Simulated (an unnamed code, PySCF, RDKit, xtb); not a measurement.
**Solving CH3BFI, step by step**

Only the formula CH3BFI is given. Aim: find the structure of lowest free energy at 298.15 K, then its properties.

Plan: many cheap relaxations first (GFN2-xTB), then density-functional screening, relaxation at BLYP-D3(BJ)/def2-SVP, vibrations and a final energy. The numbers are computed, not measured.

7 further runs of the same task are left out: 7 set aside as unsound or not needed.

**1. Candidates**

All bonding patterns within simple valence rules are listed by program: one Lewis structure each, at most two rings and one unusual centre or charged pair. O–O, O–halogen and N–halogen bonds and N–N–N chains are not drawn. That gives 8 candidates.

```csv
label,SMILES,spin
c019,F[CH+][BH2-]I,singlet
c164,[BH3-][C+](F)I,singlet
c195,FCBI,singlet
c233,F[BH2-][CH+]I,singlet
c377,[CH2+][B@H-](F)I,singlet
c568,CB(F)I,singlet
c694,FBCI,singlet
c982,B[C@H](F)I,singlet
```

Candidates are built by distance geometry, with a force field where one applies, in up to four conformers (letters a to d). 6 starts with atoms placed at random are added, to find patterns that the rules miss.

**2. Search with GFN2-xTB**

All 16 starts are relaxed the same way. One of them, c542 (atoms placed at random), in full:

Input file start.xyz:

```xyz
7
c542
C      0.320440     1.600960     0.585050
B     -0.955490     1.258850     0.223470
F     -0.424710    -0.274370     0.633300
I      1.459570    -0.732930    -0.143280
H      0.083300    -0.742850    -2.070520
H     -1.457380     0.215690    -0.331180
H      0.630040     0.557280     1.683550
```

Command:

```bash
$ xtb start.xyz --gfn 2 --opt
```

The program printed, shortened:

```text
* xtb version 6.7.1
[...]
          :  # basis functions                  25          :
[...]
          :  # electrons                        24          :
[...]
          :  Hamiltonian                  GFN2-xTB          :
[...]
          :  net charge                          0          :
          :  unpaired electrons                  0          :
[...]
   *** convergence criteria satisfied after 25 iterations ***
[...]
   *** GEOMETRY OPTIMIZATION CONVERGED AFTER 31 ITERATIONS ***
[...]
   *** convergence criteria satisfied after 3 iterations ***
[...]
         ::                     SUMMARY                     ::
         :::::::::::::::::::::::::::::::::::::::::::::::::::::
         :: total energy             -13.340167660670 Eh    ::
         :: gradient norm              0.000926238256 Eh/a0 ::
         :: HOMO-LUMO gap              2.424699281627 eV    ::
         ::.................................................::
         :: SCC energy               -13.434785407232 Eh    ::
         :: -> isotropic ES            0.035459677582 Eh    ::
         :: -> anisotropic ES         -0.002266722177 Eh    ::
         :: -> anisotropic XC          0.005594620308 Eh    ::
         :: -> dispersion             -0.002739116433 Eh    ::
         :: repulsion energy           0.094617746562 Eh    ::
         :: add. restraining           0.000000000000 Eh    ::
         :: total charge              -0.000000000000 e     ::
         :::::::::::::::::::::::::::::::::::::::::::::::::::::
[...]
        12        2.0000           -0.3951704             -10.7531 (HOMO)
        13                         -0.3060644              -8.3284 (LUMO)
[...]
     #   Z          covCN         q      C6AA      α(0)
     1   6          2.269    -0.088    32.267     9.210
     2   5          2.568     0.290    17.913     7.232
     3   9          1.151    -0.250    11.757     4.052
     4  53          0.913    -0.208   387.415    33.978
     5   1          0.913     0.202     1.089     1.632
     6   1          0.945    -0.041     3.884     3.081
     7   1          0.927     0.096     1.819     2.109
[...]
     #   Z sym  total        # sym  WBO       # sym  WBO       # sym  WBO
 ---------------------------------------------------------------------------
     1   6      3.196 --     2      1.734     7      0.974     3      0.483
     2   5      3.396 --     1      1.734     6      0.978     3      0.672
     3   9      1.175 --     2      0.672     1      0.483
     4  53      0.962 --     5      0.955
     5   1      0.959 --     4      0.955
     6   1      0.998 --     2      0.978
     7   1      0.991 --     1      0.974
 ---------------------------------------------------------------------------
[...]
molecular dipole:
                 x           y           z       tot (Debye)
 q only:       -0.591       0.628       0.427
   full:       -0.935       0.370       0.534       2.894
molecular quadrupole (traceless):
[...]
          | TOTAL ENERGY              -13.340167660670 Eh   |
          | GRADIENT NORM               0.000926238256 Eh/α |
          | HOMO-LUMO GAP               2.424699281627 eV   |
           -------------------------------------------------
[...]
```

**3. The minima found**

16 of the 16 relaxations converged; 5 ended on a minimum already found. 11 distinct structures remain:

```csv
label,start,SMILES after,spin,energy (kcal/mol),note
c568a,drawn,CB(F)I,singlet,0.0,
c694a,drawn,FBCI,singlet,24.5,
c233b,drawn,FBCI,singlet,25.8,bonds changed
c694b,drawn,FBCI,singlet,27.5,
c195a,drawn,FCBI,singlet,38.3,
c164a,drawn,[F][CH]1[BH2][I]1 ‡,singlet,58.3,bonds changed
c737,random,C=BI.F,singlet,79.1,fell apart
c084,random,F/C=B/I.[H][H],singlet,101.9,fell apart
c542,random,I.[CH]BF,singlet,117.1,fell apart
c179,random,[F][C]1[BH][I]1.[H][H] ‡,singlet,121.4,fell apart
c578,random,B#CI.F.[H][H],singlet,203.3,fell apart
```

‡ marks the bonded skeleton alone, with all bonds drawn single: no Lewis structure was assigned that passes a check against the bond lengths.

**4. Screening with a density functional**

A choice of the minima (the low ones first, few conformers of a pattern, up to a cap) and the lowest that fell apart get a single point at r2SCAN-D4/def2-SVP on the tight-binding geometry, and one at HF/STO-3G for comparison. The lowest singlets are also tried as triplets at the same geometry (label ending in t). Within 30 kcal/mol but not screened, among others: c694b. The first, c568a:

Input file input.yaml:

```yaml
crystal:
  periodic: [false, false, false]
  atoms:
    - {symbol: C, position_ang: [-2.292786, 1.442643, 0.749860]}
    - {symbol: B, position_ang: [-2.120953, 0.576235, -0.547624]}
    - {symbol: F, position_ang: [-1.146241, 0.839629, -1.386337]}
    - {symbol: I, position_ang: [-3.389431, -1.039030, -1.057417]}
    - {symbol: H, position_ang: [-2.422988, 2.494565, 0.491678]}
    - {symbol: H, position_ang: [-1.388433, 1.400715, 1.358612]}
    - {symbol: H, position_ang: [-3.130592, 1.145283, 1.374835]}
basis:
  gaussian: {orbitals: def2-SVP}
hamiltonian: {xc: r2scan, dispersion: d4}
scf: {lower_state_search: "off"}
```

Command:

```bash
$ dft run input.yaml --threads 2 --pin off --max-ram 4350MiB --events-out events.jsonl --progress --plain --runs-dir runs
```

The program printed, shortened:

```text
Warning: RAYON_NUM_THREADS=2 ignored (pool sized by the plan → 2); use --threads N
Functional definition: r2SCAN
  name "r2SCAN"
[...]
950 factors; their error is unknown
[...]
mean field -12579.96629927 eV, -462.3052344907 hartree, gradient 3.5e-6 eV, S^2 0.000000; 0 other end points of the search recorded, 0 dependent functions left out
reference -12579.96630723 eV, -462.3052347833 hartree; 24, 24 occupied and 59, 59 virtual orbitals, 950 factors
Total energy: -12579.99724374 eV, -462.3063716790 hartree
Checks for a lower state left out: stability, starts, cluster_reference, orbital_swaps, neighbouring_geometries, increment
```

It took 1.4 s on 2 threads of Arm Neoverse V1, shared host.

Relative energies in kcal/mol, each column from its lowest structure that stays in one piece:

```csv
label,SMILES,spin,GFN2-xTB,HF/STO-3G,r2SCAN-D4/def2-SVP
c568a,CB(F)I,singlet,0.0,0.0,0.0
c694a,FBCI,singlet,24.5,28.5,29.8
c233b,FBCI,singlet,25.8,29.8,32.6
c195a,FCBI,singlet,38.3,57.5,61.9
c737,C=BI.F,singlet,79.1,138.7,89.8
c694at,FBCI,triplet,–,–,122.4
c568at,CB(F)I,triplet,–,–,124.2
```

Measured from c568a, GFN2-xTB misplaces c195a by 24 kcal/mol against r2SCAN-D4/def2-SVP, so minima dropped on its energies alone could hide the lowest isomer.

**5. Refinement at BLYP-D3(BJ)/def2-SVP**

3 candidates are relaxed at BLYP-D3(BJ)/def2-SVP (chosen among the lowest in one piece). The first, c568a:

Changes to input.yaml since step 4:

```diff
@@ -12,3 +12,4 @@
   gaussian: {orbitals: def2-SVP}
-hamiltonian: {xc: r2scan, dispersion: d4}
+hamiltonian: {xc: {name: BLYP}, dispersion: d3bj}
 scf: {lower_state_search: "off"}
+relax: {f_tol: 0.003}
```

Command:

```bash
$ dft run input.yaml --threads 2 --pin off --max-ram 4350MiB --events-out events.jsonl --progress --plain --runs-dir runs
```

The program printed, shortened:

```text
Warning: RAYON_NUM_THREADS=2 ignored (pool sized by the plan → 2); use --threads N
[...]
Functional definition: BLYP
  name "BLYP"
[...]
950 factors; their error is unknown
[...]
mean field -12576.19547567 eV, -462.1666592794 hartree, gradient 3.5e-6 eV, S^2 0.000000; 0 other end points of the search recorded, 0 dependent functions left out
[...]
reference -12576.19576126 eV, -462.1666697747 hartree; 24, 24 occupied and 59, 59 virtual orbitals, 950 factors
relax step   1: F+E_penalty+E_count = -12576.48998585 eV  Δ(F+E_penalty+E_count) = +0.000e0 eV  max|allowed force component| = 7.831e-1 eV/Å  Δτ_max = 0.0000 Å  (16 SCF iters, accepted)
[...]
relax step   6: F+E_penalty+E_count = -12576.55196255 eV  Δ(F+E_penalty+E_count) = -5.202e-7 eV  max|allowed force component| = 5.617e-3 eV/Å  Δτ_max = 0.0014 Å  (13 SCF iters, accepted)
[...]
relax step   7: F+E_penalty+E_count = -12576.55196505 eV  Δ(F+E_penalty+E_count) = -2.501e-6 eV  max|allowed force component| = 1.149e-3 eV/Å  Δτ_max = 0.0008 Å  (13 SCF iters, accepted)
Total energy: -12576.55225317 eV, -462.1797706106 hartree
Atom 0 at    -2.297793     1.443954     0.757281 Å, force     0.000342     0.000217     0.000529 eV/Å
Atom 1 at    -2.109119     0.591736    -0.542242 Å, force    -0.001149     0.000458    -0.000384 eV/Å
Atom 2 at    -1.123332     0.853055    -1.397372 Å, force     0.000616    -0.000070    -0.000044 eV/Å
Atom 3 at    -3.419916    -1.072538    -1.062519 Å, force     0.000224    -0.000124     0.000132 eV/Å
Atom 4 at    -2.423711     2.513592     0.478236 Å, force     0.000131    -0.000371    -0.000182 eV/Å
Atom 5 at    -1.366587     1.395165     1.364270 Å, force    -0.000144    -0.000044    -0.000098 eV/Å
Atom 6 at    -3.150965     1.135075     1.385953 Å, force    -0.000021    -0.000066     0.000047 eV/Å
Dipole moment:     0.025788     0.229084     0.257867 e Å
Checks for a lower state left out: stability, starts, cluster_reference, orbital_swaps, neighbouring_geometries, increment
```

Run time: 8.1 s. Hardware: 2 threads of Arm Neoverse V1, shared host.

Energy change by step (eV): 0.0000, -0.0577, -0.0617, -0.0620, -0.0620, -0.0620, -0.0620.

After the run. Bond lengths: C1–B2 1.565 Å, B2–F3 1.331 Å, B2–I4 2.181 Å, C1–H5 1.113 Å, C1–H6 1.113 Å, C1–H7 1.104 Å. Angles: C1–B2–F3 121.0°, C1–B2–I4 122.7°, F3–B2–I4 116.2°, B2–C1–H5 109.2°, B2–C1–H6 109.2°, B2–C1–H7 114.4°, H5–C1–H6 105.9°, H5–C1–H7 108.9°, H6–C1–H7 108.9°.

**6. Ranking at BLYP-D3(BJ)/def2-SVP**

```csv
label,spin,r2SCAN-D4/def2-SVP (kcal/mol),"BLYP-D3(BJ)/def2-SVP, relaxed (kcal/mol)",time,note
c568a,singlet,0.0,0.0,8.1 s,
c233b,singlet,32.6,26.1,20 s,same minimum as c694a
c694a,singlet,29.8,26.1,11 s,
```

c568a: Bond lengths: C1–B2 1.565 Å, B2–F3 1.331 Å, B2–I4 2.181 Å, C1–H5 1.113 Å, C1–H6 1.113 Å, C1–H7 1.104 Å. Angles: C1–B2–F3 121.0°, C1–B2–I4 122.7°, F3–B2–I4 116.2°, B2–C1–H5 109.2°, B2–C1–H6 109.2°, B2–C1–H7 114.4°, H5–C1–H6 105.9°, H5–C1–H7 108.9°, H6–C1–H7 108.9°.

c233b: Bond lengths: C1–B2 1.570 Å, B2–F3 1.338 Å, C1–I4 2.239 Å, C1–H5 1.103 Å, B2–H6 1.214 Å, C1–H7 1.104 Å. Angles: C1–B2–F3 119.5°, B2–C1–I4 97.1°, C1–B2–H6 122.7°, F3–B2–H6 117.8°, B2–C1–H5 117.2°, B2–C1–H7 117.6°, I4–C1–H5 104.3°, I4–C1–H7 105.6°, H5–C1–H7 112.1°.

c694a: Bond lengths: C1–B2 1.570 Å, B2–F3 1.338 Å, C1–I4 2.239 Å, B2–H5 1.213 Å, C1–H6 1.104 Å, C1–H7 1.103 Å. Angles: C1–B2–F3 119.4°, B2–C1–I4 97.1°, C1–B2–H5 122.8°, F3–B2–H5 117.8°, B2–C1–H6 117.6°, B2–C1–H7 117.2°, I4–C1–H6 105.6°, I4–C1–H7 104.3°, H6–C1–H7 112.1°.

**7. Harmonic analysis of the finalists**

The lowest few in one piece go on as finalists. Harmonic vibrations at BLYP-D3(BJ)/def2-SVP test each finalist and give the zero-point energy and the thermal terms. The first, c568a:

Input file input.yaml:

```yaml
crystal:
  periodic: [false, false, false]
  atoms:
    - symbol: C
      position_ang: [-2.297793, 1.443954, 0.757281]
    - symbol: B
      position_ang: [-2.109119, 0.591736, -0.542242]
    - symbol: F
      position_ang: [-1.123332, 0.853055, -1.397372]
    - symbol: I
      position_ang: [-3.419916, -1.072538, -1.062519]
    - symbol: H
      position_ang: [-2.423711, 2.513592, 0.478236]
    - symbol: H
      position_ang: [-1.366587, 1.395165, 1.364270]
    - symbol: H
      position_ang: [-3.150965, 1.135075, 1.385953]
basis:
  gaussian:
    orbitals: def2-SVP
hamiltonian:
  xc: {name: BLYP}
  dispersion: d3bj
scf:
  lower_state_search: off
phonons: {}
```

Command:

```bash
$ dft run input.yaml --threads 2 --pin off --max-ram 4350MiB --events-out events.jsonl --progress --plain --runs-dir runs
```

The program printed, shortened:

```text
Warning: RAYON_NUM_THREADS=2 ignored (pool sized by the plan → 2); use --threads N
[... 2 set-up lines as earlier in the session ...]
[...]
950 factors; their error is unknown
[...]
mean field -12576.26112414 eV, -462.1690718161 hartree, gradient 3.5e-6 eV, S^2 0.000000; 0 other end points of the search recorded, 0 dependent functions left out
[...]
reference -12576.26141221 eV, -462.1690824026 hartree; 24, 24 occupied and 59, 59 virtual orbitals, 950 factors
[...]
950 factors; their error is unknown
mean field -12576.26098408 eV, -462.1690666690 hartree, gradient 2.3e-6 eV, S^2 0.000000; 0 other end points of the search recorded, 0 dependent functions left out
[...]
reference -12576.26127217 eV, -462.1690772561 hartree; 24, 24 occupied and 59, 59 virtual orbitals, 950 factors
[...]
950 factors; their error is unknown
mean field -12576.26095742 eV, -462.1690656894 hartree, gradient 2.7e-6 eV, S^2 0.000000; 0 other end points of the search recorded, 0 dependent functions left out
[...]
WARN: phonons: modes at or below zero, which the zero-point energy, F, S and C_V leave out: 1, the lowest at -44.09 cm⁻¹. A minimum has none, and a first-order saddle one
[...]
Total energy: -12576.55225447 eV, -462.1797706585 hartree
Atom 0 at    -2.297793     1.443954     0.757281 Å, force     0.000329     0.000187     0.000557 eV/Å
Atom 1 at    -2.109119     0.591736    -0.542242 Å, force    -0.001130     0.000492    -0.000374 eV/Å
Atom 2 at    -1.123332     0.853055    -1.397372 Å, force     0.000617    -0.000081    -0.000056 eV/Å
Atom 3 at    -3.419916    -1.072538    -1.062519 Å, force     0.000215    -0.000131     0.000135 eV/Å
Atom 4 at    -2.423711     2.513592     0.478236 Å, force     0.000125    -0.000348    -0.000195 eV/Å
Atom 5 at    -1.366587     1.395165     1.364270 Å, force    -0.000144    -0.000050    -0.000099 eV/Å
Atom 6 at    -3.150965     1.135075     1.385953 Å, force    -0.000012    -0.000069     0.000032 eV/Å
Dipole moment:     0.025789     0.229084     0.257867 e Å
Vibrations: -44.09 236.74 276.97 404.40 475.53 809.95 850.51 990.76 1255.30 1334.42 1384.77 1395.79 2945.49 3003.13 3080.85 cm⁻¹, zero-point energy 1.143420 eV
Checks for a lower state left out: stability, starts, cluster_reference, orbital_swaps, neighbouring_geometries, increment
```

Run time: 32 s. Hardware: 2 threads of Arm Neoverse V1, shared host.

**8. c568a is a saddle point: moving off it**

The lowest mode of c568a is imaginary, 44i cm⁻¹. The structure is pushed 0.25 Å along it and relaxed again.

Input file input.yaml:

```yaml
crystal:
  periodic: [false, false, false]
  atoms:
    - symbol: C
      position_ang: [-2.298949, 1.439996, 0.754356]
    - symbol: B
      position_ang: [-2.095947, 0.570964, -0.537425]
    - symbol: F
      position_ang: [-1.119615, 0.844860, -1.387568]
    - symbol: I
      position_ang: [-3.415438, -1.070676, -1.062658]
    - symbol: H
      position_ang: [-2.679277, 2.467115, 0.441045]
    - symbol: H
      position_ang: [-1.295542, 1.613534, 1.264193]
    - symbol: H
      position_ang: [-3.038232, 1.010337, 1.469944]
basis:
  gaussian:
    orbitals: def2-SVP
hamiltonian:
  xc: {name: BLYP}
  dispersion: d3bj
scf:
  lower_state_search: "off"
relax:
  f_tol: 0.003
```

Command:

```bash
$ dft run input.yaml --threads 2 --pin off --max-ram 4350MiB --events-out events.jsonl --progress --plain --runs-dir runs
```

The program printed, shortened:

```text
Warning: RAYON_NUM_THREADS=2 ignored (pool sized by the plan → 2); use --threads N
[...]
[... 2 set-up lines as earlier in the session ...]
[...]
950 factors; their error is unknown
[...]
mean field -12576.23410252 eV, -462.1680787901 hartree, gradient 3.0e-6 eV, S^2 0.000000; 0 other end points of the search recorded, 0 dependent functions left out
[...]
reference -12576.23439051 eV, -462.1680893736 hartree; 24, 24 occupied and 59, 59 virtual orbitals, 950 factors
relax step   1: F+E_penalty+E_count = -12576.52542777 eV  Δ(F+E_penalty+E_count) = +0.000e0 eV  max|allowed force component| = 7.480e-1 eV/Å  Δτ_max = 0.0000 Å  (16 SCF iters, accepted)
[...]
relax step   7: F+E_penalty+E_count = -12576.55282255 eV  Δ(F+E_penalty+E_count) = -6.377e-5 eV  max|allowed force component| = 5.790e-3 eV/Å  Δτ_max = 0.0082 Å  (21 SCF iters, accepted)
[...]
relax step  25: F+E_penalty+E_count = -12576.55397629 eV  Δ(F+E_penalty+E_count) = -6.221e-6 eV  max|allowed force component| = 1.488e-3 eV/Å  Δτ_max = 0.0028 Å  (13 SCF iters, accepted)
Total energy: -12576.55426711 eV, -462.1798446215 hartree
Atom 0 at    -2.281645     1.449078     0.751594 Å, force     0.001102     0.000213    -0.001477 eV/Å
Atom 1 at    -2.058497     0.557574    -0.515825 Å, force     0.000903     0.000489    -0.000532 eV/Å
Atom 2 at    -0.963762     0.653387    -1.264408 Å, force    -0.000986     0.000174     0.001488 eV/Å
Atom 3 at    -3.564866    -0.874126    -1.188038 Å, force    -0.000568    -0.000779    -0.000280 eV/Å
Atom 4 at    -2.921026     2.312360     0.458130 Å, force    -0.000609     0.000509     0.000180 eV/Å
Atom 5 at    -1.328387     1.858250     1.143126 Å, force     0.001092     0.000249     0.000034 eV/Å
Atom 6 at    -2.824818     0.919607     1.557308 Å, force    -0.000934    -0.000856     0.000588 eV/Å
Dipole moment:     0.011773     0.233457     0.257497 e Å
Checks for a lower state left out: stability, starts, cluster_reference, orbital_swaps, neighbouring_geometries, increment
```

It took 29 s on 2 threads of Arm Neoverse V1, shared host.

The energy changes by -0.05 kcal/mol.

**9. Zero-point energy and free-energy terms**

At 298.15 K and 1 atm, ideal gas, rigid rotor and harmonic oscillator:

```csv
label,SMILES,spin,point group,lowest mode (cm⁻¹),zero-point (kcal/mol),G − E (kcal/mol)
c568a,CB(F)I,singlet,C1,32,26.4,6.3
c694a,FBCI,singlet,C1,88,26.0,6.6
```

Chiral structures get −RT ln 2 for their mirror image.

**10. The final energy**

Single points at CCSD(T)/def2-TZVP on the refined geometries decide the order.

c568a, CCSD(T)/def2-TZVP:

Input file input.yaml:

```yaml
basis:
  gaussian: {orbitals: def2-TZVP}
crystal:
  periodic: [false, false, false]
  atoms:
    - symbol: C
      position_ang: [-2.281645, 1.449078, 0.751594]
    - symbol: B
      position_ang: [-2.058497, 0.557574, -0.515825]
    - symbol: F
      position_ang: [-0.963762, 0.653387, -1.264408]
    - symbol: I
      position_ang: [-3.564866, -0.874126, -1.188038]
    - symbol: H
      position_ang: [-2.921026, 2.312360, 0.458130]
    - symbol: H
      position_ang: [-1.328387, 1.858250, 1.143126]
    - symbol: H
      position_ang: [-2.824818, 0.919607, 1.557308]
correlation: {method: ccsd_t, frozen_orbitals: {H: 0, B: 1, C: 1, I: 4, F: 1}}
```

Command:

```bash
$ dft run input.yaml --threads 2 --pin off --max-ram 4350MiB --events-out events.jsonl --progress --plain --runs-dir runs
```

The program printed, shortened:

```text
Warning: RAYON_NUM_THREADS=2 ignored (pool sized by the plan → 2); use --threads N
Functional definition: HF
  name "HF"
[...]
1232 factors; integrals over basis functions are off by at most 1.1e-3 eV
[...]
mean field -12532.61651047 eV, -460.5651618472 hartree, gradient 7.8e-6 eV, S^2 0.000000; 0 other end points of the search recorded, 0 dependent functions left out
7 core orbitals not correlated: weight in the atoms' cores, before any rotation towards them, 1.000 or more for the frozen orbitals, at most 0.000 for the correlated occupied ones
reference -12532.61651047 eV, -460.5651618472 hartree; 17, 17 occupied and 137, 137 virtual orbitals, 1232 factors
second order -27.49196606 eV of doubles, -0.00000000 eV of singles
cycle   1  -26.52672895 eV  change    9.7e-1 eV  update   1.1e-1
[...]
cycle  10  -27.21515239 eV  change   -3.0e-6 eV  update   1.1e-5
perturbative correction -0.79051336 eV, -0.0290508301 hartree
Total energy: -12560.62217622 eV, -461.5943510805 hartree
```

Wall time 72 s (2 threads of Arm Neoverse V1, shared host); peak memory 1.5 GiB.

[end of part 1 of 2]
